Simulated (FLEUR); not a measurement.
# RaF2 under changes of volume

One of the cells (21.950 Å³/atom); the others are scaled copies at fixed shape and fractional positions:

```
Ra F
1.0
     0.00000    3.20509    3.20509
     3.20509    0.00000    3.20509
     3.20509    3.20509    0.00000
Ra F
1 2
Direct
  0.00000 0.00000 0.00000
  0.75000 0.75000 0.75000
  0.25000 0.25000 0.25000
```

| Quantity | Value |
| --- | --- |
| Program | FLEUR MaX-R8.1 (later development tree) |
| Functional | PBE |
| Potentials or basis | all-electron |
| Basis | FLAPW |
| Kmax | 4.1 1/bohr |
| k mesh | 7 × 7 × 7 |
| Occupations | fermi-dirac, width 0.05 eV |
| Spin | no spin polarisation |

```tsv
volume (Å³/atom)	energy over the lowest point (meV/atom)	gap on the mesh (eV)
20.659	?	?
21.089	10.69	6.15
21.519	4.16	6.08
21.950	0.62	6.01
22.380	0.00	5.94
22.810	1.80	5.87
```

Task: What does the run at 20.659 Å³/atom give?

Result: Energy over the lowest point 20.60 meV/atom; gap on the mesh 6.22 eV.

Worked out: A Birch-Murnaghan fit of order 3 (a polynomial in V^(-2/3)) to the other rows has its minimum at 22.28 Å³/atom with B0 = V·E''(V) = 50 GPa and B' = 4.3. It gives 20.67 meV/atom at 20.659 Å³/atom, against the run's 20.60. A straight line through the other rows of the gap, of slope -3.57 eV per unit of ln V, extrapolates to 6.22 eV, against the run's 6.22.

Energies are extrapolated to zero smearing.

Caveats: spin-orbit coupling is left out, which moves the levels of the heavy elements; an odd mesh through Γ misses points on the zone boundary, where band edges often lie.

Timing: 6 timed runs behind this (PBE equation of state; inputs of 3 atoms) took 35 to 43 s of wall time each (median 39 s), on one thread of Intel Xeon Platinum 8488C (Sapphire Rapids). Launch command: `inpgen -f crystal.txt -profile fastHighL; fleur_MPI`. The hosts were shared, so the times are rough.
